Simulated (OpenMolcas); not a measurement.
# GeH4O2 (SMILES [OH][GeH2][OH]): a chain of runs

Aim: the energy (HF/ANO-RCC-MB), then a single-point energy (CASSCF(2,2)/ANO-RCC-VDZP), then an energy scan (CASPT2(2,2)/ANO-RCC-VDZP), then an energy scan (SC-NEVPT2(2,2)/ANO-RCC-VDZP), then the energy along one coordinate (MC-PDFT[tPBE](2,2)/ANO-RCC-VDZP) of GeH4O2. 

The results are computed with OpenMolcas 26.06.

**1. The structure to begin with**

The species is GeH4O2 (7 atoms), meant as a singlet with charge 0. SMILES: `[OH][GeH2][OH]`. The shape is that of a PBE0-D4/def2-TZVP optimisation. This is one conformer, not always the lowest.

Bond lengths: O1–Ge2 1.776 Å, Ge2–O3 1.773 Å, O1–H4 0.959 Å, Ge2–H5 1.543 Å, Ge2–H6 1.525 Å, O3–H7 0.959 Å. Angles: O1–Ge2–O3 110.8°, O1–Ge2–H5 108.6°, O1–Ge2–H6 106.6°, O3–Ge2–H5 109.7°, O3–Ge2–H6 104.9°, Ge2–O1–H4 113.3°, Ge2–O3–H7 113.6°, H5–Ge2–H6 116.1°.

**2. The energy at HF/ANO-RCC-MB (DKH2) (run 1)**

Contents of input.xyz:

```xyz
7

O     -1.491300    -0.416000    -0.173900
Ge     0.023500     0.377000     0.305300
O      1.347400    -0.798900     0.400600
H     -1.634900    -0.418700    -1.122100
H      0.363400     1.460500    -0.739100
H     -0.172500     0.863100     1.737300
H      1.625600    -1.135200    -0.453800
```

Contents of step1.input:

```
* GeH4O2 Hartree-Fock
>>> EXPORT MOLCAS_PRINT=2
&GATEWAY
Coord = input.xyz
Basis = ANO-RCC-MB
Group = NoSym
&SEWARD
&SCF
PrOrbitals = 0
&LOCALISATION
Occupied
Freeze
Pipek-Mezey
&LOCALISATION
FileOrb = $Project.LocOrb
Virtual
Pipek-Mezey
```

The run is started by

```
$ export MOLCAS_MEM=1860
$ pymolcas step1.input > step1.log
```

The log of the run, shortened:

```text
--- Start Module: gateway ---
[...]
--- Stop Module: gateway /rc=_RC_ALL_IS_WELL_ ---
[...]
      Basis functions           32
[...]
       Convergence after   9 Iterations
[...]
::    Total SCF energy                              -2249.0147630655
[...]
      Total spin, S                                     0.0000000000
[...]
      Total electronic charge=   52.000000
      Total            charge=   -0.000000
[...]
      Dipole Moment (debye):
      Origin of the operator (angstrom)=   -0.0035    0.0838    0.2330
                   X=  4.2953E-01               Y=  1.4423E+00               Z= -2.6320E+00           Total=  3.0319E+00
      Quadrupole Moment (debye*angstrom):
[...]
--- Start Module: localisation ---
[...]
--- Stop Module: localisation /rc=_RC_ALL_IS_WELL_ ---
--- Start Module: localisation ---
[...]
--- Stop Module: localisation /rc=_RC_ALL_IS_WELL_ ---
[...]
```

Wall time 4.5 s (1 thread of Intel Xeon 6975P-C (Granite Rapids), shared host); peak memory 0.41 GiB.

**3. The energy at CASSCF(2,2)/ANO-RCC-VDZP (DKH2, RICD fitting) (run 2)**

input.xyz is that of step 2.

Contents of step2.inp:

```
&GATEWAY
Coord
input.xyz
Basis
ANO-RCC-MB
Group
NoSym
&SEWARD
&RASSCF
FileOrb
$CurrDir/step1.LocOrb
Alter
1
1 19 26
Spin
1
Nactel
2 0 0
Inactive
25
Ras2
2
OrbListing
Nothing
>>> COPY $Project.RunFile RUNFIL1
>>> COPY $Project.RasOrb INPORB
&GATEWAY
Coord
input.xyz
Basis
ANO-RCC-VDZP
Group
NoSym
RICD
&SEWARD
>>> COPY $Project.RunFile RUNFIL2
&EXPBAS
&RASSCF
FileOrb
$Project.ExpOrb
Spin
1
Nactel
2 0 0
Inactive
25
Ras2
2
OrbListing
Nothing
```

The run is started by

```
$ export MOLCAS_MEM=1860
$ pymolcas step2.inp > step2.log
```

The log of the run, shortened:

```text
--- Start Module: gateway ---
[...]
      Basis functions           32
[...]
      Number of active orbitals                  2
[...]
      Spin quantum number                      0.0
[...]
      Active orbitals                            2
[...]
      Number of CSFs                             3
[...]
      Number of root(s) required                 1
[...]
      Convergence after 14 iterations
[...]
      printout of CI-coefficients larger than  0.05 for root  1
      energy=   -2249.029260
      conf/sym  11     Coeff  Weight
             1  20   0.99377 0.98757
             3  02  -0.11147 0.01243
      Natural orbitals and occupation numbers for root  1
      sym 1:   1.975149   0.024851
      ************************************************************************************************************************
      *                                                    Final results                                                     *
[...]
::    RASSCF root number  1 Total energy:  -2249.02926043
[...]
      Basis functions           75
[...]
      Convergence after 18 iterations
[...]
::    RASSCF root number  1 Total energy:  -2249.28610125
[...]
      Total electronic charge=   52.000000
      Total            charge=   -0.000000
[...]
```

Wall time 13 s (1 thread of Intel Xeon 6975P-C (Granite Rapids), shared host); peak memory 0.41 GiB.

**4. An energy scan at CASPT2(2,2)/ANO-RCC-VDZP (DKH2, RICD fitting, ipea shift 0.25 Eh, pt2 variant SS) (run 3)**

Contents of step3.input:

```
>>> EXPORT MOLCAS_PRINT=2
>>> COPY $CurrDir/step2.RasOrb $Project.RasOrb
>>> ForEach K in (1, 2, 3, 4, 5, 6, 7, 8, 9)
&gateway
coord=$CurrDir/point$K.xyz
basis=ANO-RCC-VDZP
group=NoSym
ricd
&seward
&rasscf
fileorb=$Project.RasOrb
spin=1
nactel=2 0 0
inactive=25
ras2=2
orblisting=Nothing
&caspt2
imaginary=0.2
frozen=11
>>> EndDo
```

The run is started by

```
$ export MOLCAS_MEM=1860
$ pymolcas step3.input > step3.log
```

The log of the run:

```text
--- Start Module: gateway ---

                                              &GATEWAY

                       available to each process: 1.9 GB of memory, 1 thread

++    Symmetry information:
      ---------------------

                    Character Table for C1

                             E
                    a        1  x, y, xy, Rz, z, xz, Ry, yz, Rx, I
--

++    Basis set information:
      ----------------------

      Basis set label: O.ANO-RCC...3S2P1D.

      Electronic valence basis set:
      ------------------
      Associated Effective Charge   8.000000 au
      Associated Actual Charge      8.000000 au
      Nuclear Model: Point charge

      Shell  nPrim  nBasis  Cartesian Spherical Contaminant
         s      14       3        X
         p       9       2        X
         d       4       1                 X

      Basis set label: GE.ANO-RCC...5S4P2D.

      Electronic valence basis set:
      ------------------
      Associated Effective Charge  32.000000 au
      Associated Actual Charge     32.000000 au
      Nuclear Model: Point charge

      Shell  nPrim  nBasis  Cartesian Spherical Contaminant
         s      20       5        X
         p      17       4        X
         d      11       2                 X

      Basis set label: O.ANO-RCC...3S2P1D.

      Electronic valence basis set:
      ------------------
      Associated Effective Charge   8.000000 au
      Associated Actual Charge      8.000000 au
      Nuclear Model: Point charge

      Shell  nPrim  nBasis  Cartesian Spherical Contaminant
         s      14       3        X
         p       9       2        X
         d       4       1                 X

      Basis set label: H.ANO-RCC...2S1P.

      Electronic valence basis set:
      ------------------
      Associated Effective Charge   1.000000 au
      Associated Actual Charge      1.000000 au
      Nuclear Model: Point charge

      Shell  nPrim  nBasis  Cartesian Spherical Contaminant
         s       8       2        X
         p       4       1        X
--

++    Molecular structure info:
      -------------------------

                    ************************************************
                    **** Cartesian Coordinates / bohr, angstrom ****
                    ************************************************

     Center  Label                x              y              z                     x              y              z
        1      O1              -2.531687      -0.636163      -0.238003             -1.339711      -0.336643      -0.125946
        2      GE2              0.044409       0.712427       0.576933              0.023500       0.377000       0.305300
        3      O3               2.546217      -1.509702       0.757024              1.347400      -0.798900       0.400600
        4      H4              -2.803052      -0.641265      -2.029842             -1.483311      -0.339343      -1.074146
        5      H5               0.686726       2.759945      -1.396697              0.363400       1.460500      -0.739100
        6      H6              -0.325978       1.631023       3.283021             -0.172500       0.863100       1.737300
        7      H7               3.071939      -2.145217      -0.857558              1.625600      -1.135200      -0.453800

                    ***************************************
                    *    InterNuclear Distances / bohr    *
                    ***************************************

               1 O1            2 GE2           3 O3            4 H4            5 H5            6 H6
    1 O1       0.000000
    2 GE2      3.019782        0.000000
    3 O3       5.247691        3.351020        0.000000
    4 H4       1.812277        4.090940        6.093889        0.000000
    5 H5       4.820198        2.915496        5.130897        4.914026        0.000000
    6 H6       4.733170        2.881652        4.949173        6.286947        4.919329        0.000000
    7 H7       5.836241        4.403389        1.813047        6.176701        5.480924        6.553642

               7 H7
    7 H7       0.000000

                    *******************************************
                    *    InterNuclear Distances / angstrom    *
                    *******************************************

               1 O1            2 GE2           3 O3            4 H4            5 H5            6 H6
    1 O1       0.000000
    2 GE2      1.598000        0.000000
    3 O3       2.776958        1.773283        0.000000
    4 H4       0.959016        2.164832        3.224747        0.000000
    5 H5       2.550739        1.542814        2.715154        2.600391        0.000000
    6 H6       2.504686        1.524904        2.618990        3.326909        2.603197        0.000000
    7 H7       3.088406        2.330173        0.959423        3.268569        2.900380        3.468038

               7 H7
    7 H7       0.000000

                    **************************************
                    *    Valence Bond Angles / degree    *
                    **************************************
                          Atom centers                 Phi
                      5 H5       2 GE2      6 H6       116.11
--

            Nuclear Potential Energy            229.63329140 au

--- Stop Module: gateway /rc=_RC_ALL_IS_WELL_ ---
--- Module gateway spent 2 seconds ---

--- Start Module: seward ---

                                              &SEWARD

                       available to each process: 1.9 GB of memory, 1 thread

[... 135 lines left out ...]
      Convergence after 20 iterations
[... 12 lines left out ...]
      conf/sym  11     Coeff  Weight
[... 14 lines left out ...]
      RASSCF energy for state  1                  -2249.26337230
[... 42 lines left out ...]
      Dipole Moment (debye):
[... 114 lines left out ...]
      Imaginary shift                            0.20
[... 49 lines left out ...]
      Total energy:           -2249.9223778921
[... 289 lines left out ...]
                                         RASSCF iterations: Energy and convergence statistics
[... 22 lines left out ...]
      energy=   -2249.286104
[... 11 lines left out ...]
++    Final optimization conditions:
[... 17 lines left out ...]
      Von Neumann Entropy (Root   1) =  0.08471
[... 101 lines left out ...]
 ###    WARNING: User changed nr of frozen orbitals.                         ###
[... 89 lines left out ...]
      Reference energy:       -2249.2861037181
[... 225 lines left out ...]
      Nuclear repulsion energy =  211.42008284
[... 90 lines left out ...]
      printout of CI-coefficients larger than  0.05 for root  1
[... 9 lines left out ...]
      *                                                    Final results                                                     *
[... 19 lines left out ...]
::    RASSCF root number  1 Total energy:  -2249.27636417
[... 90 lines left out ...]
      Spin density orbitals for root   1 are written to the SPDORB.1 file
[... 99 lines left out ...]
  FINAL CASPT2 RESULT:
[... 26 lines left out ...]
::    CASPT2 Root  1     Total energy:  -2249.93371805
[... 288 lines left out ...]
      Note: transformation to natural orbitals
[... 8 lines left out ...]
      Natural orbitals and occupation numbers for root  1
[... 20 lines left out ...]
      Final state energy(ies):
[... 92 lines left out ...]
      Natural orbitals for root   1 are written to the RASORB.1 file
[... 72 lines left out ...]
 Compute H0 matrices for state    1
[... 34 lines left out ...]
      Reference weight:           0.85258
[... 301 lines left out ...]
      Convergence after 23 iterations
[... 12 lines left out ...]
      conf/sym  11     Coeff  Weight
[... 14 lines left out ...]
      RASSCF energy for state  1                  -2249.20093811
[... 42 lines left out ...]
      Dipole Moment (debye):
[... 114 lines left out ...]
      Imaginary shift                            0.20
[... 49 lines left out ...]
      Total energy:           -2249.8487822308
[... 291 lines left out ...]
                                         RASSCF iterations: Energy and convergence statistics
[... 22 lines left out ...]
      energy=   -2249.170222
[... 11 lines left out ...]
++    Final optimization conditions:
[... 17 lines left out ...]
      Von Neumann Entropy (Root   1) =  0.73516
[... 101 lines left out ...]
 ###    WARNING: User changed nr of frozen orbitals.                         ###
[... 86 lines left out ...]
      Reference energy:       -2249.1702224914
[... 228 lines left out ...]
      Nuclear repulsion energy =  172.25129366
[... 90 lines left out ...]
      printout of CI-coefficients larger than  0.05 for root  1
[... 9 lines left out ...]
      *                                                    Final results                                                     *
[... 19 lines left out ...]
::    RASSCF root number  1 Total energy:  -2249.15757743
[... 90 lines left out ...]
      Spin density orbitals for root   1 are written to the SPDORB.1 file
[... 96 lines left out ...]
  FINAL CASPT2 RESULT:
[... 30 lines left out ...]
::    CASPT2 Root  1     Total energy:  -2249.78515841
[... 288 lines left out ...]
      Note: transformation to natural orbitals
[... 8 lines left out ...]
      Natural orbitals and occupation numbers for root  1
[... 20 lines left out ...]
      Final state energy(ies):
[... 92 lines left out ...]
      Natural orbitals for root   1 are written to the RASORB.1 file
[... 72 lines left out ...]
 Compute H0 matrices for state    1
[... 31 lines left out ...]
      Reference weight:           0.85950
[... 305 lines left out ...]
      Convergence after  7 iterations
[... 12 lines left out ...]
      conf/sym  11     Coeff  Weight
[... 14 lines left out ...]
      RASSCF energy for state  1                  -2249.15335044
[... 42 lines left out ...]
      Dipole Moment (debye):
[... 40 lines left out ...]
      NBO located      1.001 non-bonded electrons on atom GE2
      NBO located      0.998 non-bonded electrons on atom GE2
      NBO located      0.998 non-bonded electrons on atom GE2
      NBO located      0.998 non-bonded electrons on atom GE2
      NBO located      0.999 non-bonded electrons on atom GE2
      NBO located      0.999 non-bonded electrons on atom GE2
      NBO located      1.000 non-bonded electrons on atom GE2
      NBO located      1.000 non-bonded electrons on atom GE2
      NBO located      1.000 non-bonded electrons on atom GE2
      NBO located      1.000 non-bonded electrons on atom GE2
      NBO located      1.000 non-bonded electrons on atom GE2
      NBO located      1.000 non-bonded electrons on atom GE2
      NBO located      0.999 non-bonded electrons on atom O3
      The remaining   11.325 electrons are to be considered as diffuse
--

--

      Average orbitals are written to the RASORB file
      Natural orbitals for root   1 are written to the RASORB.1 file
      Spin density orbitals for root   1 are written to the SPDORB.1 file

--- Stop Module: rasscf /rc=_RC_ALL_IS_WELL_ ---
--- Module rasscf spent 1 second ---

--- Start Module: caspt2 ---

                                              &CASPT2

                       available to each process: 1.9 GB of memory, 1 thread

 ###############################################################################
 ###    WARNING: User changed nr of frozen orbitals.                         ###
 ###############################################################################

++    Wave function specifications:
      -----------------------------

      Number of closed shell electrons          28
      Number of electrons in active shells       2
      Max number of holes in RAS1 space          0
      Max number of electrons in RAS3 space      0
      Number of inactive orbitals               14
      Number of active orbitals                  2
      Number of secondary orbitals              48
      Spin quantum number                      0.0
      State symmetry                             1
      Number of CSFs                             3
      Number of CASSCF root(s) available         1
      CASPT2 state passed to geometry opt.       1
      A file JOBMIX will be created
      This is a CASSCF or RASSCF reference function
--

++    Orbital specifications:
      -----------------------

      Symmetry species                           1
                                                 a
      Frozen orbitals                           11
      Inactive orbitals                         14
      Active orbitals                            2
      Secondary orbitals                        48
      Deleted orbitals                           0
      Number of basis functions                 75
--

++    CASPT2 specifications:
      ----------------------

      Type of calculation                        SS-CASPT2
      Fock operator                              state-specific
      IPEA shift                                 0.25
      Real shift                                 0.00
      Imaginary shift                            0.20
      The input orbitals will be transformed to quasi-canonical
--

--------------------------------------------------------------------------------
 Estimated memory requirements:
  POLY3 :                   250070
  RHS:                      513344
  SIGMA :                   496960
  PRPCTL:                        0
 Available workspace:    232487458

++ CASPT2 computation for group   1

********************************************************************************
 Multi-State initialization phase begins for group   1
--------------------------------------------------------------------------------
********************************************************************************
 Compute H0 matrices for state    1
--------------------------------------------------------------------------------
--------------------------------------------------------------------------------
 H0 matrices have been computed.

********************************************************************************
  CASPT2 EQUATION SOLUTION
--------------------------------------------------------------------------------

  Total nr of CASPT2 parameters:
   Before reduction:      320390
   After  reduction:      313549

 Variance of |WF0>:       3.1645640129

 The contributions to the second order correlation energy in atomic units.
-----------------------------------------------------------------------------------------------------------------------------
  IT.      VJTU        VJTI        ATVX        AIVX        VJAI        BVAT        BJAT        BJAI        TOTAL       RNORM
-----------------------------------------------------------------------------------------------------------------------------
   1     0.000000   -0.000004   -0.000000   -0.010867   -0.021803   -0.000006   -0.056253   -0.531665   -0.620598    0.000946
   2     0.000000   -0.000004   -0.000000   -0.010889   -0.021809   -0.000006   -0.056316   -0.531670   -0.620694    0.000054
   3     0.000000   -0.000004   -0.000000   -0.010889   -0.021810   -0.000006   -0.056317   -0.531670   -0.620695    0.000006
-----------------------------------------------------------------------------------------------------------------------------

  FINAL CASPT2 RESULT:

      Reference energy:       -2249.1533504386
      E2 (Non-variational):      -0.6206950384
      Shift correction:          -0.0022606553
      E2 (Variational):          -0.6229556937
      Total energy:           -2249.7763061323
      Residual norm:              0.0000005209
      Reference weight:           0.85979

      Contributions to the CASPT2 correlation energy
      Active & Virtual Only:         -0.0000060874
      One Inactive Excited:          -0.0672054681
      Two Inactive Excited:          -0.5534834828

++ Denominators, etc.
--------------------------------------------------------------------------------------------------------------
 Report on small energy denominators, large coefficients, and large energy contributions.
CASE  SYMM ACTIVE-MIX  NON-ACTIVE INDICES          DENOMINATOR     RHS VALUE       COEFFICIENT     CONTRIBUTION
AIVX     1  Mu1.0003  In1.017 Se1.062               3.62180132      0.12550508     -0.03437776     -0.00431458
VJAIP    1  Mu1.0001  Se1.061 In1.022 In1.017       3.86965273     -0.10708601      0.02745782     -0.00294035
BJATM    1  Mu1.0002  In1.020 Se1.036 Se1.035       2.08292981      0.05297031     -0.02548512     -0.00134995
[... 8 lines of this table left out ...]
BJAIM    1  Se1.035 In1.020 Se1.037 In1.022         2.29908491      0.07113980     -0.03071100     -0.00218477
--

   (Skipping property calculation,
    use PROP keyword to activate)
--

  Total CASPT2 energies:
::    CASPT2 Root  1     Total energy:  -2249.77630613

  A NEW JOBIPH FILE NAMED 'JOBMIX' IS PREPARED.
********************************************************************************
--- Stop Module: caspt2 /rc=_RC_ALL_IS_WELL_ ---

>>> END FOREACH

.##################.
.# Happy landing! #.
.##################.

    Timing: Wall=75.12 User=66.53 System=8.26
```

Wall time 76 s (1 thread of Intel Xeon 6975P-C (Granite Rapids), shared host); peak memory 0.24 GiB.

The scan, from its lowest point:

| Ge2–O1 (Å) | energy (kJ/mol) |
| --- | --- |
| 1.598 | 57.9 |
| 1.776 | 0.0 |
| 1.953 | 28.2 |
| 2.220 | 122.3 |
| 2.575 | 251.2 |
| 3.019 | 362.5 |
| 3.551 | 418.2 |
| 4.262 | 436.7 |
| 5.327 | 441.5 |

(Continued in part 2 of 3.)
